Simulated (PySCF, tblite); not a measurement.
# C4H10BBrSi: geometry, infrared bands and NMR shifts

Aim: predict the infrared bands and NMR shifts of C4H10BBrSi (`C=C(C)B[SiH2]CBr`).

The runs use tblite 0.8.0 and PySCF 2.14.0, with density-fitted response routines of our own; the level of theory stands in each step. All values are computed, except where a source is named. Atoms are numbered from 0 throughout.

### 1 The molecule as given

17 atoms, charge 0, multiplicity 1; geometry from: force field or distance geometry start.

Bonds of the start (Å): C0–C1 1.34, C1–C2 1.45, C1–B3 1.57, B3–Si4 1.93, Si4–C5 1.86, C5–Br6 1.92, C0–H7 1.09, C0–H8 1.08, C2–H9 1.10, C2–H10 1.10, C2–H11 1.14, B3–H12 1.22, Si4–H13 1.47, Si4–H14 1.47, C5–H15 1.09, C5–H16 1.12.

### 2 Optimising the geometry with GFN2-xTB

What the job is given:

```
{"job": {"kind": "relax", "xc": "GFN2-xTB", "basis": "xTB"}, "charge": 0, "multiplicity": 1}
C     -1.191100    -1.347800     1.152800
C     -1.267300    -0.180600     0.495200
C     -2.399900     0.228200    -0.310600
B     -0.025200     0.765900     0.640500
Si     1.145600     0.896200    -0.884900
C      2.667700    -0.089500    -0.487100
Br     3.382100     0.289100     1.254400
H     -1.994300    -2.080100     1.133600
H     -0.325300    -1.613100     1.748700
H     -2.795000     1.228300    -0.085900
H     -2.250900     0.162400    -1.400500
H     -3.243200    -0.494500    -0.058900
H      0.533700     0.710100     1.720500
H      1.447800     2.324300    -1.085800
H      0.531000     0.379100    -2.111800
H      3.423300     0.002500    -1.267400
H      2.354100    -1.168600    -0.462700
```

On the command line:

```console
$ OMP_NUM_THREADS=1 python probes_run.py task.json out
```

This one command runs all jobs of the session in turn.

Output:

```text
step      E/eV     max force
  0    -561.08132    3.030
  1    -561.35220    1.247
  2    -561.43160    0.713
  3    -561.50850    0.776
  4    -561.56013    0.534
  5    -561.58203    0.457
  6    -561.60154    0.343
  7    -561.61946    0.306
  8    -561.63272    0.328
  9    -561.64740    0.337
 10    -561.66052    0.234
 11    -561.67037    0.233
 12    -561.67613    0.137
 13    -561.67959    0.127
 14    -561.68261    0.139
 15    -561.68597    0.153
 16    -561.68959    0.157
 17    -561.69348    0.160
 18    -561.69795    0.177
 19    -561.70337    0.193
 20    -561.70863    0.146
 21    -561.71214    0.125
 22    -561.71427    0.113
 23    -561.71593    0.113
 24    -561.71803    0.114
 25    -561.72070    0.142
 26    -561.72319    0.108
 27    -561.72505    0.116
 28    -561.72663    0.105
 29    -561.72833    0.110
 30    -561.72986    0.106
 31    -561.73075    0.059
 32    -561.73115    0.040
 33    -561.73143    0.041
 34    -561.73178    0.058
 35    -561.73214    0.056
 36    -561.73246    0.049
 37    -561.73278    0.048
 38    -561.73322    0.053
 39    -561.73383    0.068
 40    -561.73458    0.073
 41    -561.73541    0.089
 42    -561.73638    0.106
 43    -561.73768    0.102
 44    -561.73920    0.084
 45    -561.74045    0.075
 46    -561.74140    0.074
 47    -561.74256    0.079
 48    -561.74429    0.101
 49    -561.74672    0.135
 50    -561.74920    0.138
 51    -561.75132    0.116
 52    -561.75325    0.087
 53    -561.75515    0.103
 54    -561.75728    0.120
 55    -561.75919    0.131
 56    -561.76029    0.091
 57    -561.76171    0.091
 58    -561.76284    0.085
 59    -561.76467    0.071
 60    -561.76547    0.067
 61    -561.76637    0.064
 62    -561.76711    0.062
 63    -561.76765    0.056
 64    -561.76820    0.049
 65    -561.76864    0.052
 66    -561.76898    0.039
 67    -561.76923    0.036
 68    -561.76948    0.043
 69    -561.76977    0.049
 70    -561.77012    0.052
 71    -561.77049    0.046
 72    -561.77090    0.050
 73    -561.77145    0.065
 74    -561.77229    0.079
 75    -561.77342    0.080
 76    -561.77449    0.058
 77    -561.77519    0.057
 78    -561.77561    0.054
 79    -561.77601    0.051
 80    -561.77653    0.075
 81    -561.77724    0.076
 82    -561.77779    0.053
 83    -561.77820    0.042
 84    -561.77852    0.044
 85    -561.77881    0.041
 86    -561.77910    0.065
 87    -561.77937    0.040
 88    -561.77968    0.039
 89    -561.77992    0.044
 90    -561.78022    0.042
 91    -561.78055    0.052
 92    -561.78088    0.045
 93    -561.78115    0.040
 94    -561.78140    0.037
 95    -561.78168    0.041
 96    -561.78211    0.057
 97    -561.78275    0.058
 98    -561.78359    0.068
 99    -561.78448    0.067
100    -561.78534    0.073
101    -561.78611    0.075
102    -561.78666    0.098
103    -561.78738    0.091
104    -561.78819    0.065
105    -561.78997    0.109
106    -561.79131    0.089
107    -561.79295    0.133
108    -561.79410    0.121
109    -561.79426    0.168
110    -561.79536    0.067
111    -561.79587    0.066
112    -561.79664    0.065
113    -561.79723    0.067
114    -561.79770    0.045
115    -561.79813    0.049
116    -561.79859    0.053
117    -561.79888    0.064
118    -561.79922    0.046
119    -561.79976    0.046
120    -561.80005    0.039
121    -561.80038    0.036
122    -561.80064    0.056
123    -561.80091    0.044
124    -561.80120    0.030
125    -561.80147    0.037
126    -561.80171    0.054
127    -561.80192    0.033
128    -561.80206    0.026
129    -561.80219    0.023
130    -561.80236    0.032
131    -561.80255    0.030
132    -561.80269    0.034
133    -561.80277    0.018
134    -561.80280    0.014
135    -561.80283    0.013
136    -561.80286    0.011
137    -561.80289    0.012
138    -561.80293    0.014
139    -561.80298    0.014
140    -561.80302    0.013
141    -561.80304    0.012
142    -561.80307    0.014
143    -561.80309    0.014
144    -561.80313    0.016
145    -561.80318    0.023
146    -561.80325    0.029
147    -561.80334    0.028
148    -561.80343    0.026
149    -561.80349    0.028
150    -561.80355    0.020
151    -561.80360    0.015
152    -561.80363    0.012
153    -561.80365    0.012
154    -561.80367    0.012
155    -561.80369    0.013
156    -561.80373    0.017
157    -561.80378    0.020
158    -561.80384    0.018
159    -561.80390    0.016
160    -561.80396    0.018
161    -561.80399    0.014
162    -561.80402    0.014
163    -561.80404    0.015
164    -561.80406    0.014
165    -561.80408    0.012
166    -561.80410    0.010
167    -561.80412    0.012
168    -561.80414    0.011
169    -561.80416    0.011
170    -561.80418    0.011
171    -561.80420    0.011
172    -561.80422    0.014
173    -561.80426    0.023
174    -561.80434    0.032
175    -561.80446    0.034
176    -561.80463    0.036
177    -561.80484    0.031
178    -561.80501    0.035
179    -561.80509    0.029
180    -561.80508    0.038
181    -561.80517    0.015
182    -561.80520    0.012
183    -561.80523    0.014
184    -561.80525    0.017
185    -561.80527    0.012
186    -561.80530    0.012
187    -561.80532    0.014
188    -561.80537    0.015
189    -561.80543    0.024
190    -561.80552    0.029
191    -561.80565    0.031
192    -561.80585    0.030
193    -561.80611    0.036
194    -561.80628    0.073
195    -561.80662    0.046
196    -561.80676    0.058
197    -561.80711    0.022
198    -561.80726    0.039
199    -561.80746    0.024
200    -561.80773    0.024
201    -561.80795    0.028
202    -561.80812    0.027
203    -561.80826    0.028
204    -561.80846    0.049
205    -561.80849    0.108
206    -561.80920    0.078
207    -561.80996    0.042
208    -561.81223    0.096
209    -561.81262    0.228
210    -561.81308    0.212
211    -561.81525    0.086
212    -561.81590    0.121
213    -561.81689    0.074
214    -561.81786    0.087
215    -561.81887    0.094
216    -561.81976    0.078
217    -561.82053    0.061
218    -561.82053    0.151
219    -561.82147    0.106
220    -561.82208    0.050
221    -561.82248    0.039
222    -561.82299    0.086
223    -561.82343    0.042
224    -561.82378    0.041
225    -561.82404    0.042
226    -561.82423    0.048
227    -561.82445    0.031
228    -561.82454    0.034
229    -561.82469    0.028
230    -561.82483    0.022
231    -561.82490    0.020
232    -561.82497    0.016
233    -561.82502    0.021
234    -561.82506    0.019
235    -561.82510    0.015
236    -561.82515    0.017
237    -561.82518    0.013
238    -561.82521    0.014
239    -561.82524    0.014
240    -561.82528    0.013
241    -561.82532    0.016
242    -561.82537    0.016
243    -561.82541    0.016
244    -561.82546    0.016
245    -561.82550    0.015
246    -561.82553    0.014
247    -561.82556    0.017
248    -561.82559    0.017
249    -561.82563    0.015
250    -561.82567    0.012
251    -561.82570    0.014
252    -561.82572    0.014
253    -561.82574    0.015
254    -561.82577    0.016
255    -561.82580    0.010
256    -561.82582    0.010
```

Hardware: 1 thread of Arm Neoverse N1, shared host.

Step by step: (not every step is listed)

```csv
step,energy from step 0 (eV),largest force (eV/Å)
0,0.0000,3.0298
1,-0.2709,1.2471
2,-0.3503,0.7125
3,-0.4272,0.7756
4,-0.4788,0.5343
5,-0.5007,0.4566
6,-0.5202,0.3432
7,-0.5381,0.3065
8,-0.5514,0.3278
32,-0.6498,0.0400
56,-0.6790,0.0911
80,-0.6952,0.0748
104,-0.7069,0.0653
128,-0.7207,0.0255
152,-0.7223,0.0122
176,-0.7233,0.0355
200,-0.7264,0.0238
224,-0.7425,0.0413
248,-0.7443,0.0167
251,-0.7444,0.0141
252,-0.7444,0.0140
253,-0.7444,0.0154
254,-0.7445,0.0162
255,-0.7445,0.0103
256,-0.7445,0.0096
```

Distances of close pairs at the start and the end, largest changes first:

```csv
bond,before (Å),after (Å),change (Å)
Si4–C5,1.857,1.923,+0.066
C1–C2,1.449,1.505,+0.056
C2–H11,1.139,1.088,-0.051
B3–H12,1.217,1.174,-0.044
C5–H16,1.124,1.087,-0.037
C5–Br6,1.920,1.954,+0.034
B3–Si4,1.927,1.961,+0.033
C1–B3,1.568,1.549,-0.020
```

The end geometry stands in the next job.

### 3 Vibrational analysis with GFN2-xTB

What the job is given:

```
{"job": {"kind": "ir", "xc": "GFN2-xTB", "basis": "xTB"}, "charge": 0, "multiplicity": 1}
C     -1.932110    -1.055169     1.736929
C     -1.346181    -0.475440     0.680094
C     -2.197629     0.272567    -0.310582
B      0.188386    -0.544535     0.484654
Si     1.069657     0.446951    -0.959272
C      2.984005     0.392895    -0.786716
Br     3.469384     1.222560     0.914831
H     -2.996856    -1.000954     1.912799
H     -1.362162    -1.598214     2.472154
H     -1.905014     1.320916    -0.337280
H     -2.051713    -0.131116    -1.311169
H     -3.254590     0.212039    -0.059344
H      0.788810    -1.221072     1.232643
H      0.791256     1.894263    -1.039318
H      0.851519    -0.060350    -2.332575
H      3.509126     0.952261    -1.555197
H      3.387114    -0.615570    -0.752562
```

Output:

```text
mode    cm-1     km/mol
  1      14.0      0.88
  2      21.9      1.57
  3      64.5      0.39
  4     104.4      1.40
  5     119.8      0.66
  6     144.7      1.27
  7     213.6      2.60
  8     329.6      2.63
  9     346.1     31.91
 10     375.9      6.18
 11     446.9      0.27
 12     520.3     25.17
 13     615.9      5.34
 14     634.5      9.61
 15     659.7     37.85
 16     686.0     45.39
 17     700.1     71.55
 18     725.0     32.97
 19     760.6    285.32
 20     795.4    211.58
 21     853.6     11.30
 22     927.8     15.57
 23     965.7      1.34
 24    1034.7     20.00
 25    1037.4      1.58
 26    1080.4     18.40
 27    1084.9      6.52
 28    1169.5     12.19
 29    1269.3     29.62
 30    1399.1      4.37
 31    1415.2      8.04
 32    1438.3     15.76
 33    1481.2     11.24
 34    1487.2      4.73
 35    1630.2     62.34
 36    2135.2    414.44
 37    2175.3    199.96
 38    2617.9     89.81
 39    3010.9     10.44
 40    3013.1     26.38
 41    3018.6     10.00
 42    3025.2     27.29
 43    3031.0     23.02
 44    3069.6     39.31
 45    3116.8     27.15
```

Hardware: 1 thread of Arm Neoverse N1, shared host.

The strongest bands and the atoms that carry them (share of the mass-weighted mode):

```csv
cm⁻¹,km/mol,atoms
686,45.4,"B3 24 %, H14 23 %, H12 21 %"
700,71.5,"B3 33 %, H14 17 %, Si4 11 %"
761,285.3,"H13 33 %, H15 15 %, C5 14 %, Si4 14 %"
795,211.6,"H13 47 %, H14 46 %"
1630,62.3,"C1 49 %, C0 41 %"
2135,414.4,H14 92 %
2175,200.0,H13 93 %
2618,89.8,H12 92 %
```

### 4 Nuclear shieldings: PBE0/pcSseg-1

The job, as its differences from that of step 3:

```diff
@@ -1,2 +1,2 @@
-{"job": {"kind": "ir", "xc": "GFN2-xTB", "basis": "xTB"}, "charge": 0, "multiplicity": 1}
+{"job": {"kind": "nmr", "xc": "PBE0", "basis": "pcSseg-1"}, "charge": 0, "multiplicity": 1}
 C     -1.932110    -1.055169     1.736929
```

Level: GIAO PBE0/pcSseg-1 NMR shielding, non-relativistic, gas phase.

Output:

```text
coarse grid: 64368 points
cycle   1  E = -3045.8961575732  dE = -7.794e-01  |g| = 7.442e-01  |ddm| = 3.675e+00
cycle   2  E = -3045.9011931568  dE = -5.036e-03  |g| = 4.574e-01  |ddm| = 6.388e-01
cycle   3  E = -3045.9279948347  dE = -2.680e-02  |g| = 1.647e-01  |ddm| = 4.646e-01
cycle   4  E = -3045.9340605902  dE = -6.066e-03  |g| = 5.614e-02  |ddm| = 1.731e-01
cycle   5  E = -3045.9347913298  dE = -7.307e-04  |g| = 1.363e-02  |ddm| = 5.046e-02
cycle   6  E = -3045.9348439516  dE = -5.262e-05  |g| = 2.439e-03  |ddm| = 1.360e-02
cycle   7  E = -3045.9348454990  dE = -1.547e-06  |g| = 7.925e-04  |ddm| = 3.446e-03
final grid: 134760 points
cycle   8  E = -3045.9348233736  dE =  1.049e-07  |g| = 1.072e-03  |ddm| = 2.222e-03
cycle   9  E = -3045.9348229938  dE =  3.798e-07  |g| = 1.594e-03  |ddm| = 2.437e-03
cycle  10  E = -3045.9348236832  dE = -6.894e-07  |g| = 1.458e-04  |ddm| = 1.467e-03
cycle  11  E = -3045.9348236881  dE = -4.940e-09  |g| = 2.174e-05  |ddm| = 1.190e-04
cycle  12  E = -3045.9348236883  dE = -1.241e-10  |g| = 7.344e-06  |ddm| = 2.838e-05
converged SCF energy = -3045.9348236883

GIAO shielding tensors (ppm)
atom      isotropic    diamagn.    paramagn.     s11        s22        s33       span
  0 C       30.439     252.436    -221.997    -68.467     26.751    133.034    201.501
  1 C       21.403     260.124    -238.721   -102.916    -15.656    182.780    285.696
  2 C      158.201     247.869     -89.669    139.188    152.393    183.022     43.834
  3 B        6.295     196.947    -190.652    -83.746    -18.264    120.895    204.641
  4 Si     422.013     880.514    -458.502    372.630    415.531    477.878    105.248
  5 C      163.636     250.936     -87.301    145.002    149.267    196.637     51.635
  6 Br    2406.241    3122.832    -716.592   2083.947   2121.712   3013.063    929.117
  7 H       24.925      30.002      -5.077     21.514     24.727     28.533      7.019
  8 H       25.409      30.956      -5.547     22.704     24.500     29.022      6.318
  9 H       29.105      30.458      -1.353     25.291     29.028     32.996      7.705
 10 H       29.407      30.318      -0.912     25.597     29.220     33.403      7.806
 11 H       29.734      29.922      -0.188     25.938     28.729     34.536      8.598
 12 H       22.883      32.185      -9.302     13.291     25.750     29.609     16.318
 13 H       27.425      29.376      -1.951     23.037     27.580     31.657      8.620
 14 H       27.224      29.502      -2.278     22.503     26.332     32.836     10.332
 15 H       28.795      28.468       0.327     22.002     27.232     37.152     15.150
 16 H       28.772      29.789      -1.017     22.162     27.388     36.766     14.604
```

Run time: 85 s. Hardware: 1 thread of Arm Neoverse N1, shared host; peak memory 1 GiB.

The references, computed at this level on geometries of the same kind, shield at (ppm): 1H TMS 31.72, 13C TMS 186.9, 29Si TMS 349.2, 11B BF3·OEt2 100.1, 79Br HBr 2622. Their shielding less the atom's gives the shift. The references are single molecules in the gas phase. Atoms listed in one row are averaged.

```csv
atoms,environment,σ (ppm),δ (ppm),δ scaled to CDCl3
C1,fully substituted alkene carbon,21.4,165.5,159.6
C0,terminal =CH2 carbon,30.4,156.5,150.8
C2,allylic methyl carbon,158.2,28.7,26.1
C5,sp3 CH2 bonded to Br and Si,163.6,23.3,6.0
H12,"hydrogen on a boron bonded to C, Si",22.88,8.83,–
H7,hydrogen on a terminal =CH2 carbon,24.92,6.79,6.51
H8,hydrogen on a terminal =CH2 carbon,25.41,6.31,6.05
"H13, H14","hydrogen on a silicon bonded to C, B",27.32,4.39,–
"H15, H16",hydrogen on an sp3 CH2 bonded to Br and Si,28.78,2.93,2.87
"H9, H10, H11",hydrogen on an allylic methyl carbon,29.42,2.30,2.28
B3,"boron bonded to C, Si, H",6.3,93.8,–
Si4,"silicon bonded to C, B, 2 H",422.0,-72.9,–
Br6,bromine bonded to C,2406,216,–
```

The scaled column applies a straight-line fit of computed shieldings to shifts measured in CDCl3, with any fitted terms for Cl, Br or S neighbours (root-mean-square error 0.16 ppm for H, 1.9 ppm for C).

Charges from the same density, by scheme (e):

```csv
atoms,Mulliken,IAO,Hirshfeld,ESP fit
C0,-0.06,-0.22,-0.05,-0.43
C1,-0.56,-0.09,-0.06,0.20
C2,-0.19,-0.42,-0.12,-0.43
B3,0.12,-0.13,0.07,-0.03
Si4,0.45,0.59,0.24,0.56
C5,-0.48,-0.56,-0.14,-0.68
Br6,-0.20,-0.07,-0.06,-0.09
```

Mayer bond orders: C0–C1 1.90, C1–C2 1.05, C1–B3 1.00, B3–Si4 0.96, Si4–C5 0.84, C5–Br6 0.98.

Orbitals, density, ELF and potential are computed afterwards from the orbital file.

Frontier orbitals at PBE0/pcSseg-1, with the share of their density that lies nearest to each atom:

```csv
orbital,energy (eV),lies on
HOMO,-7.45,Br6 73 %; C5 11 %
LUMO,-2.59,B3 46 %; C0 18 %; H12 8 %
```

ELF in a plane through or near 10 of the atoms.

Ten even steps from '0' (0.00) to '9' (1.00):
```
0000000000000000000000000000
0000000000000000000000000000
0000000000000000000000000000
0000000000000000000000000000
0000000000000000000000000000
0000000001121001342377100000
0000010002343102565899700000
0001898122101101531999800000
0005999662571500444898200000
0004999598135945687100000000
0000476669459849355348720000
0000025554167028768399980000
0000012320026745362799980000
0000011110039994069855610000
0000012210039993099950000000
0000001210007970099960000000
0000000000001310059920000000
0000000000000000000000000000
0000000000000000000000000000
0000000000000000000000000000
```
The map spans 13.1 Å across and 9.7 Å up, centred on the molecule. Atoms in the plane (x, y in Å): C0 (2.5, -1.2), C1 (1.6, -0.3), C2 (1.9, 1.2), B3 (0.1, -0.7), Si4 (-1.4, 0.6), C5 (-3.1, -0.2), H7 (3.6, -1.0), H8 (2.3, -2.3), H11 (3.0, 1.3), H15 (-3.9, 0.5).

On the surface of density 0.002 e/bohr³ the electrostatic potential runs from -0.80 V near Br6 to 1.06 V near B3.

### 5 What came out

| quantity | value |
| --- | --- |
| strongest single infrared mode (GFN2-xTB) | 2135 cm⁻¹, 414 km/mol |
| zero-point energy (GFN2-xTB) | 78.3 kcal/mol |
| 13C shifts against TMS (PBE0/pcSseg-1) | 165.5, 156.5, 28.7, 23.3 ppm |
| 1H shifts against TMS (PBE0/pcSseg-1, means over atoms taken as alike) | 8.83, 6.79, 6.31, 4.39, 2.93, 2.30 ppm |
| 11B shifts against BF3·OEt2 (PBE0/pcSseg-1) | 93.8 ppm |
| 29Si shifts against TMS (PBE0/pcSseg-1) | -72.9 ppm |
| 79Br shifts against HBr (PBE0/pcSseg-1) | 216 ppm |
| surface potential, least and greatest | -0.80 V and 1.06 V |

In words: The optimisation took 256 steps and gained 0.745 eV; among the close pairs (by a distance rule), Si4–C5 changed most, from 1.857 to 1.923 Å. All 45 modes are real, so the xTB geometry is a minimum. The strongest single mode, at 2135 cm⁻¹, moves mainly H14. Unscaled tight-binding wavenumbers are off by several per cent, some by more. Its intensities can rank the bands wrongly. C5 stands next to heavy halogen, whose spin-orbit shielding this run leaves out, so the computed shift lies too far downfield, most of all for carbon beside Br or I. At PBE0/pcSseg-1: Shielding is most anisotropic at Br6 (span 929 ppm, paramagnetic term -717 ppm). At PBE0/pcSseg-1, counted by nearest atom on the grid, the HOMO lies on Br6 73 %; C5 11 %, the LUMO on B3 46 %; C0 18 %. Spin-orbit coupling is left out, which matters for shieldings and couplings at and beside the heavy atoms.
